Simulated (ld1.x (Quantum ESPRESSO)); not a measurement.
# Aluminium: generating and testing a PAW potential, part 2 of 2

Task: generate the file, and judge it by its errors in other configurations, its logarithmic derivatives, its ghosts and its cutoff.

ld1.x (Quantum ESPRESSO) 7.5; LDA (PW92), scalar-relativistic. The steps go on from the part before.

**3. Transferability test**

File Al.test.in:

```
 &input
   title='Al', zed=13., rel=1, dft='PW', iswitch=2,
   config='[Ne] 3s2 3p0 3d-2'
 /
 &test
   file_pseudo='Al.UPF', nconf=10,
   configts(1)='2s2 2p6 3s2 3p0',
   configts(2)='2s2 2p6 3s2 3p1',
   configts(3)='2s2 2p6 3s1 3p0',
   configts(4)='2s2 2p6 3s0 3p0',
   configts(5)='2s2 2p6 3s1 3p1',
   configts(6)='2s2 2p6 3s0 3p3',
   configts(7)='2s1 2p6 3s2 3p1',
   configts(8)='2s2 2p6 3s1 3p2',
   configts(9)='2s2 2p6 3s2 3p1', lsdts(9)=1,
   configts(10)='2s2 2p6 3s1 3p0', lsdts(10)=1
 /
```

The run is started by

```console
$ ld1.x < Al.test.in > Al.test.out
```

Al.test.out, the pseudopotential blocks:

```text
     ---------------------- Testing the pseudopotential ----------------------

     Al
     scalar relativistic calculation

     atomic number is 13.00   valence charge is 11.00
     dft =SLA  PW   NOGX NOGC   lsd =0 sic =0 latt =0  beta=0.20 tr2=1.0E-14
     mesh =1135 r(mesh) = 100.48924 xmin = -7.00 dx = 0.01250

     n l     nl             e AE (Ry)        e PS (Ry)    De AE-PS (Ry)
     1 0     2S   1( 2.00)       -8.51653       -8.51641       -0.00011
     2 1     2P   1( 6.00)       -5.74020       -5.74010       -0.00010
     2 0     3S   1( 2.00)       -1.09635       -1.09633       -0.00002
     3 1     3P   1( 0.00)       -0.67256       -0.67254       -0.00002

     eps = 7.3E-18  iter =  6

     Etot =    -483.102560 Ry,    -241.551280 Ha,   -6572.945183 eV
     Etotps =  -176.105456 Ry,     -88.052728 Ha,   -2396.036795 eV

     Ekin =     167.152424 Ry,      83.576212 Ha,    2274.224590 eV
     Encl =    -422.677622 Ry,    -211.338811 Ha,   -5750.822009 eV
     Ehrt =     113.994620 Ry,      56.997310 Ha,    1550.975814 eV
     Ecxc =     -34.574879 Ry,     -17.287439 Ha,    -470.415189 eV
     (Ecc =      -0.000002 Ry,      -0.000001 Ha,      -0.000025 eV)

     ---------------------- End of pseudopotential test ----------------------

     ---------------------- Testing the pseudopotential ----------------------

     Al
     [...]
     n l     nl             e AE (Ry)        e PS (Ry)    De AE-PS (Ry)
     1 0     2S   1( 2.00)       -7.90171       -7.90183        0.00012
     2 1     2P   1( 6.00)       -5.12458       -5.12463        0.00005
     2 0     3S   1( 2.00)       -0.57550       -0.57553        0.00003
     3 1     3P   1( 1.00)       -0.20462       -0.20461       -0.00000

     eps = 6.0E-15  iter =  8

     Etot =    -483.531856 Ry,    -241.765928 Ha,   -6578.786052 eV
     Etotps =  -176.534758 Ry,     -88.267379 Ha,   -2401.877745 eV
     dEtot_ae =      -0.429296 Ry
     dEtot_ps =      -0.429302 Ry,   Delta E=       0.000006 Ry

     [...]
     ---------------------- End of pseudopotential test ----------------------

     ---------------------- Testing the pseudopotential ----------------------

     Al
     [...]
     n l     nl             e AE (Ry)        e PS (Ry)    De AE-PS (Ry)
     1 0     2S   1( 2.00)       -9.41923       -9.41793       -0.00130
     2 1     2P   1( 6.00)       -6.64276       -6.64157       -0.00119
     2 0     3S   1( 1.00)       -1.75876       -1.75857       -0.00019
     3 1     3P   1( 0.00)       -1.27790       -1.27771       -0.00019

     eps = 5.3E-15  iter =  9

     Etot =    -481.678860 Ry,    -240.839430 Ha,   -6553.574752 eV
     Etotps =  -174.681836 Ry,     -87.340918 Ha,   -2376.667459 eV
     dEtot_ae =       1.423700 Ry
     dEtot_ps =       1.423620 Ry,   Delta E=       0.000081 Ry

     [...]
     ---------------------- End of pseudopotential test ----------------------

     ---------------------- Testing the pseudopotential ----------------------

     Al
     [...]
     n l     nl             e AE (Ry)        e PS (Ry)    De AE-PS (Ry)
     1 0     2S   1( 2.00)      -10.43749      -10.43726       -0.00023
     2 1     2P   1( 6.00)       -7.66016       -7.65996       -0.00020
     2 0     3S   1( 0.00)       -2.36508       -2.36602        0.00094
     3 1     3P   1( 0.00)       -1.82375       -1.82374       -0.00001

     eps = 1.6E-16  iter =  7

     Etot =    -479.589361 Ry,    -239.794681 Ha,   -6525.145671 eV
     Etotps =  -172.592225 Ry,     -86.296112 Ha,   -2348.236843 eV
     dEtot_ae =       3.513199 Ry
     dEtot_ps =       3.513232 Ry,   Delta E=      -0.000032 Ry

     [...]
     ---------------------- End of pseudopotential test ----------------------

     ---------------------- Testing the pseudopotential ----------------------

     Al
     [...]
     n l     nl             e AE (Ry)        e PS (Ry)    De AE-PS (Ry)
     1 0     2S   1( 2.00)       -8.64141       -8.64074       -0.00068
     2 1     2P   1( 6.00)       -5.86376       -5.86307       -0.00069
     2 0     3S   1( 1.00)       -1.15517       -1.15510       -0.00007
     3 1     3P   1( 1.00)       -0.72341       -0.72336       -0.00006

     eps = 2.1E-15  iter =  6

     Etot =    -482.674876 Ry,    -241.337438 Ha,   -6567.126240 eV
     Etotps =  -175.677778 Ry,     -87.838889 Ha,   -2390.217940 eV
     dEtot_ae =       0.427684 Ry
     dEtot_ps =       0.427678 Ry,   Delta E=       0.000007 Ry

     [...]
     ---------------------- End of pseudopotential test ----------------------

     ---------------------- Testing the pseudopotential ----------------------

     Al
     [...]
     n l     nl             e AE (Ry)        e PS (Ry)    De AE-PS (Ry)
     1 0     2S   1( 2.00)       -8.15227       -8.15176       -0.00051
     2 1     2P   1( 6.00)       -5.37279       -5.37216       -0.00063
     2 0     3S   1( 0.00)       -0.68922       -0.68923        0.00001
     3 1     3P   1( 3.00)       -0.28959       -0.28958       -0.00001

     eps = 6.0E-15  iter =  8

     Etot =    -482.759762 Ry,    -241.379881 Ha,   -6568.281174 eV
     Etotps =  -175.762639 Ry,     -87.881320 Ha,   -2391.372534 eV
     dEtot_ae =       0.342798 Ry
     dEtot_ps =       0.342817 Ry,   Delta E=      -0.000018 Ry

     [...]
     ---------------------- End of pseudopotential test ----------------------

     ---------------------- Testing the pseudopotential ----------------------

     Al
     [...]
     n l     nl             e AE (Ry)        e PS (Ry)    De AE-PS (Ry)
     1 0     2S   1( 1.00)       -9.78961       -9.77447       -0.01514  !
     2 1     2P   1( 6.00)       -7.04640       -7.03333       -0.01307  !
     2 0     3S   1( 2.00)       -1.34226       -1.34190       -0.00036
     3 1     3P   1( 1.00)       -0.85196       -0.85040       -0.00156

     eps = 1.9E-16  iter = 14

     Etot =    -474.708177 Ry,    -237.354088 Ha,   -6458.733777 eV
     Etotps =  -167.716050 Ry,     -83.858025 Ha,   -2281.893108 eV
     dEtot_ae =       8.394384 Ry
     dEtot_ps =       8.389406 Ry,   Delta E=       0.004977 Ry

     [...]
     ---------------------- End of pseudopotential test ----------------------

     ---------------------- Testing the pseudopotential ----------------------

     Al
     [...]
     n l     nl             e AE (Ry)        e PS (Ry)    De AE-PS (Ry)
     1 0     2S   1( 2.00)       -8.03284       -8.03238       -0.00046
     2 1     2P   1( 6.00)       -5.25462       -5.25409       -0.00052
     2 0     3S   1( 1.00)       -0.63677       -0.63675       -0.00002
     3 1     3P   1( 2.00)       -0.25031       -0.25030       -0.00001

     eps = 2.7E-15  iter = 10

     Etot =    -483.152976 Ry,    -241.576488 Ha,   -6573.631125 eV
     Etotps =  -176.155860 Ry,     -88.077930 Ha,   -2396.722579 eV
     dEtot_ae =      -0.050416 Ry
     dEtot_ps =      -0.050404 Ry,   Delta E=      -0.000012 Ry

     [...]
     ---------------------- End of pseudopotential test ----------------------

     ---------------------- Testing the pseudopotential ----------------------

     Al
     [...]
     n l     nl             e AE (Ry)        e PS (Ry)    De AE-PS (Ry)
     1 0     2S   1( 1.00)       -7.89842       -7.89854        0.00011
     2 1     2P   1( 3.00)       -5.12195       -5.12199        0.00004
     2 0     3S   1( 1.00)       -0.59380       -0.59383        0.00003
     3 1     3P   1( 1.00)       -0.22146       -0.22146       -0.00000
     1 0     2S   2( 1.00)       -7.89347       -7.89359        0.00012
     2 1     2P   2( 3.00)       -5.11562       -5.11567        0.00006
     2 0     3S   2( 1.00)       -0.54627       -0.54629        0.00003
     3 1     3P   2( 0.00)       -0.17791       -0.17791       -0.00000

     eps = 4.9E-15  iter = 12

     Etot =    -483.542662 Ry,    -241.771331 Ha,   -6578.933067 eV
     Etotps =  -176.545566 Ry,     -88.272783 Ha,   -2402.024786 eV
     dEtot_ae =      -0.440101 Ry
     dEtot_ps =      -0.440109 Ry,   Delta E=       0.000008 Ry

     [...]
     ---------------------- End of pseudopotential test ----------------------

     ---------------------- Testing the pseudopotential ----------------------

     Al
     [...]
     n l     nl             e AE (Ry)        e PS (Ry)    De AE-PS (Ry)
     1 0     2S   1( 1.00)       -9.42104       -9.41991       -0.00113
     2 1     2P   1( 3.00)       -6.64503       -6.64399       -0.00104
     2 0     3S   1( 1.00)       -1.80696       -1.80679       -0.00017
     3 1     3P   1( 0.00)       -1.32056       -1.32037       -0.00019
     1 0     2S   2( 1.00)       -9.40552       -9.40420       -0.00132
     2 1     2P   2( 3.00)       -6.62809       -6.62687       -0.00122
     2 0     3S   2( 0.00)       -1.66334       -1.66324       -0.00011
     3 1     3P   2( 0.00)       -1.18917       -1.18903       -0.00014

     eps = 1.3E-15  iter =  9

     Etot =    -481.711241 Ry,    -240.855620 Ha,   -6554.015316 eV
     Etotps =  -174.714208 Ry,     -87.357104 Ha,   -2377.107902 eV
     dEtot_ae =       1.391320 Ry
     dEtot_ps =       1.391248 Ry,   Delta E=       0.000072 Ry

     [...]
     ---------------------- End of pseudopotential test ----------------------
```

Energies count from the reference configuration 2s2 2p6 3s2 3p0; the error is all-electron less pseudo. Spin-polarised rows fill open shells by Hund's rule and count from the unpolarised reference.

| valence configuration | charge | ΔE all-electron (eV) | error AE − PS (meV) |
| --- | --- | --- | --- |
| 2s2 2p6 3s2 3p1 | 0 | -5.841 | +0.1 |
| 2s2 2p6 3s1 3p0 | +2 | 19.370 | +1.1 |
| 2s2 2p6 3s0 3p0 | +3 | 47.800 | -0.4 |
| 2s2 2p6 3s1 3p1 | +1 | 5.819 | +0.1 |
| 2s2 2p6 3s0 3p3 | 0 | 4.664 | -0.2 |
| 2s1 2p6 3s2 3p1 | +1 | 114.211 | +68 |
| 2s2 2p6 3s1 3p2 | 0 | -0.686 | -0.2 |
| 2s2 2p6 3s2 3p1 (spin-polarised) | 0 | -5.988 | +0.1 |
| 2s2 2p6 3s1 3p0 (spin-polarised) | +2 | 18.930 | +1.0 |

**4. Does it scatter like the atom?**

Taken from the files of the generation run. The phase is arctan(r·u′/u) with u = r·R, unwrapped, with energies in Ry. A pole is an energy at which the radial function vanishes at the test radius. The pseudo phase is shifted by a multiple of π to meet the all-electron one at the reference energy. Levels narrower than the energy grid can be missing from the poles. The last column is the largest difference on the grid between −1 and +1 Ry.

```tsv
channel	radius (bohr)	reference (Ry)	poles AE	poles PS	window around the reference with phases within 0.05 rad (Ry)	largest difference near zero (rad)
s	1.30	-1.10	-7.91	-7.92	below 1.7	0.016
p	1.30	-0.67	-5.13	-5.13	the whole range	0.000
d	1.30	-0.15	none	none	the whole range	0.000
```

Phases (rad) along the scan:

```tsv
E (Ry)	s AE	s PS	d AE	d PS
-11.00	1.204	1.197	1.344	1.344
-10.52	1.157	1.149	1.340	1.340
-10.04	1.074	1.065	1.335	1.335
-9.56	0.882	0.870	1.329	1.329
-9.08	0.148	0.133	1.323	1.323
-8.60	-1.153	-1.153	1.317	1.317
-8.12	-1.505	-1.506	1.310	1.310
-7.64	-1.628	-1.630	1.303	1.303
-7.16	-1.693	-1.695	1.295	1.295
-6.68	-1.735	-1.738	1.287	1.287
-6.20	-1.767	-1.769	1.277	1.277
-5.72	-1.793	-1.796	1.267	1.267
-5.24	-1.817	-1.820	1.256	1.256
-4.76	-1.840	-1.842	1.243	1.243
-4.28	-1.862	-1.865	1.229	1.229
-3.80	-1.886	-1.888	1.213	1.213
-3.32	-1.910	-1.912	1.195	1.195
-2.84	-1.937	-1.939	1.174	1.174
-2.36	-1.968	-1.968	1.150	1.150
-1.88	-2.002	-2.002	1.122	1.122
-1.40	-2.042	-2.042	1.088	1.088
-0.92	-2.090	-2.090	1.047	1.047
-0.44	-2.147	-2.148	0.997	0.997
0.04	-2.219	-2.221	0.933	0.933
0.52	-2.309	-2.316	0.851	0.851
1.00	-2.425	-2.441	0.741	0.741
1.48	-2.576	-2.611	0.593	0.593
1.96	-2.772	-2.838	0.391	0.391
2.44	-3.013	-3.125	0.127	0.127
2.92	-3.282	-3.440	-0.183	-0.184
3.40	-3.546	-3.730	-0.490	-0.490
3.88	-3.774	-3.962	-0.746	-0.746
4.36	-3.955	-4.136	-0.939	-0.940
4.84	-4.095	-4.265	-1.082	-1.083
```

**5. Plane-wave convergence, by spherical Bessel functions**

A separate test, outside the generator: the pseudo-atom's Hamiltonian at the reference potential is diagonalised in spherical Bessel functions j_l(qr) that vanish at 20 bohr, with q² up to the cutoff.

All-electron valence levels (Ry): 2s -8.5165, 3s -1.0963, 2p -5.7402, 3p -0.6726. The lowest levels of each channel (Ry) by cutoff; the last column sums, over occupied levels, occupation times the distance from the level at 400 Ry. A positive value at high cutoff is not a bound level.

```tsv
cutoff (Ry)	s #1	s #2	p #1	p #2	d #1	f #1	Σ f·Δε (mRy)
8	-7.6195	-0.8416	-2.0483	-0.3610	-0.2223	-0.0503	24455.1
15	-8.2848	-0.9322	-3.6864	-0.4913	-0.2256	-0.0503	13114.8
21	-8.4535	-0.9718	-4.4820	-0.5420	-0.2270	-0.0503	7924.4
35	-8.5129	-1.0232	-5.4322	-0.6060	-0.2281	-0.0503	2001.5
45	-8.5159	-1.0599	-5.6197	-0.6239	-0.2285	-0.0503	797.6
60	-8.5161	-1.0919	-5.7079	-0.6384	-0.2288	-0.0503	203.5
80	-8.5165	-1.0958	-5.7371	-0.6542	-0.2289	-0.0503	20.0
90	-8.5165	-1.0959	-5.7389	-0.6597	-0.2289	-0.0503	9.2
110	-8.5165	-1.0962	-5.7393	-0.6693	-0.2289	-0.0503	6.2
140	-8.5165	-1.0963	-5.7399	-0.6723	-0.2289	-0.0503	2.1
160	-8.5165	-1.0963	-5.7401	-0.6724	-0.2289	-0.0503	0.8
200	-8.5166	-1.0964	-5.7401	-0.6725	-0.2289	-0.0503	0.5
400	-8.5166	-1.0964	-5.7402	-0.6726	-0.2289	-0.0503	0.0
```

The sum stays within 10 mRy from 90 Ry and within 1 mRy from 160 Ry. The sum leaves out empty levels, which can need more. Ghost test: no level below the all-electron spectrum of its channel (s, p, d, f tested).

**6. Outcome**

This closing draws on all 2 parts.

| quantity | value |
| --- | --- |
| cutoffs for 10 and 1 mRy, occupied levels | 90 Ry and 160 Ry |
| bound ghosts | none found |
| largest test error (AE − PS), unpolarised tests | +68 meV, for 2s1 2p6 3s2 3p1 |
| largest phase difference near zero energy, channels read | 0.016 rad |
| lowest eigenvalue of the overlap (Bessel basis) | 0.046 (s) |

By total energies transferability is fair: the largest error is 68 meV on 114.2 eV, for 2s1 2p6 3s2 3p1. That test lies far up in energy; among those under 40 eV, nearer to bonding, the largest error is 1.1 meV. It counts as hard, with 90 Ry needed at the looser tolerance. The slowest occupied level is 2p: taken alone it needs 110 Ry to come within 1 mRy, against 70 Ry for 3s. No bound ghost shows below the valence levels. Near zero energy the phases of the channels with partial waves agree within 0.016 rad.

Timing: the run behind this took 1.2 s on one thread of Arm Neoverse V2. The machine was shared with other jobs, which can slow a run.
